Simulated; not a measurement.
# MoS: a scan of the volume

The task, for MoS: follow energy and moments against volume.

Method: DFT PBE+U, scalar-relativistic, plane waves, PAW.

8 further runs of the same task are left out: 8 that didn't finish. Runs told in other sessions of the task aren't counted.

## (1) The structure to begin with

The structure is hexagonal, space group P6_3/mmc (No. 194). The conventional cell has a = 3.816 Å, b = 3.816 Å, c = 6.645 Å, α = 90.00°, β = 90.00°, γ = 120.00°. Around Mo (site symmetry -3m) lie 6 S at 2.76 Å. S (site symmetry -6m2) is surrounded by 6 Mo at 2.76 Å.

Coordinates:

```
CELL_PARAMETERS angstrom
3.81647 0.00000 0.00000
-1.90824 3.30516 0.00000
0.00000 0.00000 6.64479
ATOMIC_POSITIONS crystal
Mo 0.00000 0.00000 0.00000
Mo 0.00000 0.00000 0.50000
S 0.33333 0.66667 0.25000
S 0.66667 0.33333 0.75000
```

It is the result of an earlier relaxation at this level (volume 20.95 Å³/atom; gap on the mesh: none (metal), site moments up to 3.2 μB).

The structure is invented: a known structure type filled with these elements, not a reported compound.

## (2) V/V0 = 0.92, start: ferromagnetic

Input file input.yaml:

```yaml
crystal:
  lattice:
    - [3.7118580101, -1.0e-10, 0.0]
    - [-1.855929005, 3.214563332, 0.0]
    - [0.0, 0.0, 6.4626438225]
  atoms:
    - { symbol: Mo, position: [0.0, 0.0, 0.0], spin: 2.0 }
    - { symbol: Mo, position: [0.0, 0.0, 0.5], spin: 2.0 }
    - { symbol: S, position: [0.3333333333, 0.6666666667, 0.25] }
    - { symbol: S, position: [0.6666666667, 0.3333333333, 0.75] }
basis:
  ecutwfc: 420
kpoints:
  mp_grid: { grid: [12, 12, 6] }
hamiltonian:
  xc: pbe
  hubbard: { sites: [{ species: Mo, l: d, u_eff: 4.38 }] }
scf:
  occupations: { method: gaussian, width: 0.1 }
output:
  forces: true
  stress: true
  eigenvalues: true
  populations: true
magnetization:
  spin_polarized: true
```

Launch:

```
$ dft run input.yaml --threads 1 --pin off --max-ram 2560MiB --backend cpu --events-out ev --progress --plain --runs-dir out
```

The program printed (excerpt; [...] marks lines left out):

```text
Warning: RAYON_NUM_THREADS=1 ignored (pool sized by the plan → 1); use --threads N
Mo: projections on atomic orbitals take those of the free atom [Ar 3d10] 4s2 4p6 4d5 5s1, of charge +0.00 (hamiltonian.pseudopotentials.projection_atoms); the dataset's partial waves leave at most 6.0e-6 of an orbital's norm unspanned inside its sphere
S: projections on atomic orbitals take those of the free atom [Ne] 3s2 3p4, of charge +0.00 (hamiltonian.pseudopotentials.projection_atoms); the dataset's partial waves leave at most 1.6e-7 of an orbital's norm unspanned inside its sphere
[...]
Pseudopotentials: kind: paw
Pseudopotential: Mo, paw, valence charge 14, recommended cutoff 420 eV (normal), Mo.paw
Pseudopotential: S, paw, valence charge 6, recommended cutoff 420 eV (normal), S.paw
Functional definition: PBE
[...]
Crystal: 4 atoms, lattice volume = 77.112 Å³
Basis set: ecut = 420 eV, 1521 PW (Γ), exchange–correlation on 50×50×90 points (8 copies of the dense FFT grid, shifted against one another)
Bands: 27, of which v1, the nominal top of the filled ones, is band 20 counted from 1 (19 counted from 0)
Symmetry: 24 space group operations
Space group: P63/mmc (ITA 194), of the structure as read, at distance tolerance 4.3e-5 Å
Magnetic group: BNS 194.263 (UNI 1493), of the structure as read, at distance tolerance 4.3e-5 Å
k-points: 76 of 864
[...]
Starting moments: Σ|m| = 4 μB on 2 of 4 sites
[...]
SCF iter  16: F=-11709.286224 eV  HF=-11709.286224 eV  |F-HF|=5.97e-9  |Δ(HF+E_count)|=   1.95e-7  Δρ=1.83e-6 (↑1.83e-6 ↓1.77e-6)  dr2=2.37e-9  dr2_m=1.69e-9  M=8.000 μB ∫|m|=8.459 μB  ethr=1.32e-10  ⟨swp⟩=3.9  Hψ=11536  notcnv=0
[...]
SCF converged after 16 iterations
Magnetization: 8.0000 μB (24.0000 up, 16.0000 down)
Absolute magnetization: 8.4585 μB (∫|ρ↑−ρ↓|, with the PAW one-centre terms)
Spin contamination: 0.2071 ħ² per cell (⟨S²⟩ above its minimum at these occupations)
Per-site moments (μB) at R_I (Å): [(3.112921519012391, 1.107083472836704), (3.11292151901239, 1.107083472836704), (-0.09100393281230881, 1.107083472836704), (-0.09100393281230898, 1.107083472836704)]
Free energy (F): -11709.286224 eV
[...]
E sigma→0 (E₀):  -11709.284154 eV
Entropy (-TS):   -0.004140 eV (-1.035 meV/atom)
Fermi energy:    12.791981 eV
[...]
--- Forces (eV/Å), atoms counted from 1 ---
  atom   1  Mo     0.00000000     0.00000000    -0.00000000
  atom   2  Mo     0.00000000     0.00000000     0.00000000
  atom   3  S     -0.00000000     0.00000000     0.00000000
  atom   4  S      0.00000000    -0.00000000     0.00000000
[...]
--- Stress (GPa, compression-positive) ---
        7.477039      -0.000000       0.000000
       -0.000000       7.477039       0.000000
        0.000000       0.000000       8.966466
  P = ⅓ Tr σ = 7.9735 GPa (79.735 kbar)
--- Band table (eV; the first three rows and the last of 152) ---
[... band rows left out ...]
[...]
Occupation matrices written to <dir>
--- Löwdin populations: 4 sites ---
  site symbol       q [e]    m [muB]
     0     Mo     13.4106     4.0971
     1     Mo     13.4106     4.0971
     2      S      6.4842    -0.1642
     3      S      6.4842    -0.1642
  spilling = 0.005260 (of n_electrons = 40.000000)
```

It took 64 s on 1 thread of Intel Xeon Platinum 8259CL at 2.50GHz (Skylake/Cascade Lake), shared host; peak memory 0.72 GiB.

Read-out: -2927.3210 eV/atom at zero smearing, pressure 7.97 GPa and no gap on the mesh. Site moments in spheres: Mo +3.11 (×2), S -0.09 (×2) μB; cell moment 8.00 μB. The log warns that the count of filled bands differs between k-points.

## (3) V/V0 = 1.04, start: ferromagnetic

Edit input.yaml of step 2 so:

```diff
@@ -2,5 +2,5 @@
   lattice:
-    - [3.7118580101, -1.0e-10, 0.0]
-    - [-1.855929005, 3.214563332, 0.0]
-    - [0.0, 0.0, 6.4626438225]
+    - [3.866694483, -1.0e-10, 0.0]
+    - [-1.9333472415, 3.348655651, 0.0]
+    - [0.0, 0.0, 6.7322265954]
   atoms:
@@ -24,2 +24,6 @@
   populations: true
+  write_density: true
+  write_potential: true
+  elf: true
+  volumetric_format: npy
 magnetization:
```

Launch:

```
$ dft run input.yaml --threads 1 --pin off --max-ram 2560MiB --backend cpu --events-out ev --progress --plain --runs-dir out
```

The program printed:

```text
Warning: RAYON_NUM_THREADS=1 ignored (pool sized by the plan → 1); use --threads N
Mo: projections on atomic orbitals take those of the free atom [Ar 3d10] 4s2 4p6 4d5 5s1, of charge +0.00 (hamiltonian.pseudopotentials.projection_atoms); the dataset's partial waves leave at most 6.0e-6 of an orbital's norm unspanned inside its sphere
S: projections on atomic orbitals take those of the free atom [Ne] 3s2 3p4, of charge +0.00 (hamiltonian.pseudopotentials.projection_atoms); the dataset's partial waves leave at most 1.6e-7 of an orbital's norm unspanned inside its sphere
Engine: dft, x86_64-unknown-linux-gnu
Pseudopotentials: kind: paw
Pseudopotential: Mo, paw, valence charge 14, recommended cutoff 420 eV (normal), Mo.paw
Pseudopotential: S, paw, valence charge 6, recommended cutoff 420 eV (normal), S.paw
Functional definition: PBE
  parameter kappa = 0.804
  parameter beta = 0.06672455060314922
  exchange = pbe_x(kappa = kappa, mu = beta*pi^2/3)
  correlation = pbe_c(beta = beta)
Crystal: 4 atoms, lattice volume = 87.170 Å³
Basis set: ecut = 420 eV, 1727 PW (Γ), exchange–correlation on 54×54×90 points (8 copies of the dense FFT grid, shifted against one another)
Bands: 27, of which v1, the nominal top of the filled ones, is band 20 counted from 1 (19 counted from 0)
Symmetry: 24 space group operations
Space group: P63/mmc (ITA 194), of the structure as read, at distance tolerance 4.4e-5 Å
Magnetic group: BNS 194.263 (UNI 1493), of the structure as read, at distance tolerance 4.4e-5 Å
k-points: 76 of 864
Non-local potential: Mo, projectors of the file, l = 0: 3, l = 1: 2, l = 2: 2, l = 3: 1
Non-local potential: S, projectors of the file, l = 0: 2, l = 1: 2, l = 2: 2
PAW form: soft (Blöchl's): semilocal exchange-correlation on the pseudo side does not see the compensation charge
PAW one-centre angular grid: Mo, 590 points (default); XC on 64 Gauss nodes
PAW one-centre angular grid: S, 110 points (default); XC on 64 Gauss nodes
Initial density: superposition of atomic densities (chi_scale 0.1, normalization cell)
Starting moments: Σ|m| = 4 μB on 2 of 4 sites
Initial wavefunctions: pseudopotential atomic-orbital guess
Functional: x = pbe(κ = 0.804, μ = 0.2195149727645171), c = pbe(β = 0.06672455060314922)
SCF iter   1: F=—  HF=-11706.620139 eV  |F-HF|=—  |Δ(HF+E_count)|=         —  Δρ=4.63e-2 (↑3.42e-2 ↓4.63e-2)  dr2=4.76e0  dr2_m=7.57e-1  M=6.548 μB ∫|m|=6.573 μB  β_m=1.00  ethr=3.10e-3  ⟨swp⟩=5.0  Hψ=16710  notcnv=0
preconditioner: auto → Kerker (q_TF=auto, 2.396 Å⁻¹)  [metal: Δε(μ)=0.013 eV  Ē_g=7.386 eV  σ=0.100 eV  W_gap=0.07  n_scr=22 (ndim 8)  ℏωp=19.5 eV  f_vac=0.000  D(μ)=3.89/eV (n_scr^D=36)]
spin=Collinear: Kerker preconditioning applied to the charge; magnetization (m = ρ↑ − ρ↓) channel mixes plain (no charge-response kernel on spin).
SCF iter   2: F=—  HF=-11708.042214 eV  |F-HF|=—  |Δ(HF+E_count)|=    1.42e0  Δρ=2.73e-2 (↑1.33e-2 ↓2.73e-2)  dr2=1.58e0  dr2_m=1.73e-1  M=7.582 μB ∫|m|=7.790 μB  β_m=1.00  ethr=3.10e-3  ⟨swp⟩=2.1  Hψ=8142  notcnv=0  defer=146
SCF iter   3: F=—  HF=-11708.498373 eV  |F-HF|=—  |Δ(HF+E_count)|=   4.56e-1  Δρ=1.09e-2 (↑1.01e-2 ↓1.09e-2)  dr2=1.13e-1  dr2_m=5.89e-2  M=7.992 μB ∫|m|=8.404 μB  β_m=1.00  ethr=3.10e-3  ⟨swp⟩=2.4  Hψ=7027  notcnv=0  defer=145
SCF iter   4: F=—  HF=-11708.931423 eV  |F-HF|=—  |Δ(HF+E_count)|=   4.33e-1  Δρ=5.51e-3 (↑5.51e-3 ↓3.14e-3)  dr2=3.83e-2  dr2_m=5.13e-3  M=8.000 μB ∫|m|=8.591 μB  β_m=1.00  ethr=2.84e-4  ⟨swp⟩=2.4  Hψ=6735  notcnv=0  defer=145
SCF iter   5: F=—  HF=-11709.158114 eV  |F-HF|=—  |Δ(HF+E_count)|=   2.27e-1  Δρ=1.39e-3 (↑1.39e-3 ↓1.08e-3)  dr2=2.47e-3  dr2_m=5.01e-4  M=8.000 μB ∫|m|=8.660 μB  β_m=0.30  ethr=9.59e-5  ⟨swp⟩=2.3  Hψ=7792  notcnv=0  defer=149
Mixer restart at iter 5: flushing history
spin-set hold released at iteration 5 (site moments contracting): the magnetisation degrees of freedom join the quasi-Newton model from the next iteration; the mixer history was flushed
SCF iter   6: F=—  HF=-11709.279802 eV  |F-HF|=—  |Δ(HF+E_count)|=   1.22e-1  Δρ=1.37e-3 (↑1.37e-3 ↓1.08e-3)  dr2=2.09e-3  dr2_m=6.99e-4  M=8.000 μB ∫|m|=8.699 μB  β_m=0.65  ethr=6.18e-6  ⟨swp⟩=2.1  Hψ=5319  notcnv=0  defer=149
SCF iter   7: F=—  HF=-11709.409250 eV  |F-HF|=—  |Δ(HF+E_count)|=   1.29e-1  Δρ=8.34e-4 (↑8.34e-4 ↓6.35e-4)  dr2=6.29e-4  dr2_m=3.46e-4  M=8.000 μB ∫|m|=8.814 μB  β_m=0.82  ethr=5.22e-6  ⟨swp⟩=2.5  Hψ=7968  notcnv=0  defer=148
SCF iter   8: F=—  HF=-11709.409916 eV  |F-HF|=—  |Δ(HF+E_count)|=   6.66e-4  Δρ=1.97e-4 (↑1.86e-4 ↓1.97e-4)  dr2=7.51e-5  dr2_m=1.76e-5  M=8.000 μB ∫|m|=8.834 μB  β_m=0.91  ethr=1.57e-6  ⟨swp⟩=2.1  Hψ=6294  notcnv=0  defer=144
SCF iter   9: F=—  HF=-11709.409994 eV  |F-HF|=—  |Δ(HF+E_count)|=   7.76e-5  Δρ=3.99e-5 (↑3.89e-5 ↓3.99e-5)  dr2=7.61e-6  dr2_m=1.48e-7  M=8.000 μB ∫|m|=8.841 μB  β_m=0.96  ethr=1.88e-7  ⟨swp⟩=2.0  Hψ=5891  notcnv=0  defer=148
SCF iter  10: F=—  HF=-11709.410001 eV  |F-HF|=—  |Δ(HF+E_count)|=   7.50e-6  Δρ=1.61e-5 (↑1.61e-5 ↓1.40e-5)  dr2=9.38e-7  dr2_m=4.98e-8  M=8.000 μB ∫|m|=8.842 μB  β_m=0.98  ethr=1.90e-8  ⟨swp⟩=2.2  Hψ=5741  notcnv=0  defer=148
SCF iter  11: F=-11709.410002 eV  HF=-11709.410002 eV  |F-HF|=3.77e-8  |Δ(HF+E_count)|=   1.16e-6  Δρ=3.92e-6 (↑3.02e-6 ↓3.92e-6)  dr2=3.42e-8  dr2_m=3.51e-9  M=8.000 μB ∫|m|=8.841 μB  ethr=2.50e-10  ⟨swp⟩=8.8  Hψ=26100  notcnv=0
SCF 1 converged in 11 iterations: F = -11709.410002 eV  dr2 = 3.42e-8
Symmetry: 8 space group operations
k-points: 172 of 864
Initial density: read from a saved state, or passed on in memory by an earlier SCF of this step, an earlier step, the calling program or the single point that the run made first
Starting moments: Σ|m| = 4 μB on 2 of 4 sites; this step starts from the density that it was given
Initial wavefunctions: those read from a saved state, or passed on in memory by an earlier step or the calling program
iter 1 solved again at ethr=8.55e-11 eV; its pass at ethr=2.50e-6 eV (dr2=3.42e-8 eV) is discarded
SCF iter   1: F=—  HF=-11709.410002 eV  |F-HF|=—  |Δ(HF+E_count)|=         —  Δρ=3.92e-6 (↑3.02e-6 ↓3.92e-6)  dr2=3.42e-8  dr2_m=3.51e-9  M=8.000 μB ∫|m|=8.841 μB  ethr=8.55e-11  ⟨swp⟩=1.0  Hψ=45944  notcnv=0
preconditioner: auto → Kerker (q_TF=auto, 2.396 Å⁻¹)  [metal: Δε(μ)=0.048 eV  Ē_g=8.478 eV  σ=0.100 eV  W_gap=0.25  n_scr=22 (ndim 8)  ℏωp=19.5 eV  f_vac=0.000  D(μ)=0.90/eV (n_scr^D=2)]
spin=Collinear: Kerker preconditioning applied to the charge; magnetization (m = ρ↑ − ρ↓) channel mixes plain (no charge-response kernel on spin).
SCF iter   2: F=—  HF=-11709.410032 eV  |F-HF|=—  |Δ(HF+E_count)|=   2.97e-5  Δρ=1.71e-4 (↑1.71e-4 ↓9.60e-5)  dr2=1.15e-4  dr2_m=2.14e-6  M=8.000 μB ∫|m|=8.843 μB  ethr=2.50e-6  ⟨swp⟩=1.0  Hψ=32189  notcnv=0
```

Run time: 1.8 min. Hardware: 1 thread of Intel Xeon Platinum 8259CL at 2.50GHz (Skylake/Cascade Lake), shared host.

It was stopped at the time limit.

These runs hit the time limit and are left out: V/V0 = 0.8; V/V0 = 0.86; V/V0 = 0.96; V/V0 = 1; V/V0 = 1.1; V/V0 = 1.18.

## (4) Summary of results

| quantity | value |
| --- | --- |
| volume: V/V0 = 0.92 | pressure 8.0 GPa, no gap on the mesh, moments Mo +3.11 (×2), S -0.09 (×2) μB |
| volume: V/V0 = 1.04 | stopped at the time limit |

What this shows: Too few runs ended for a comparison; the rows stand as single results. The magnetic state reached may not be the lowest one.
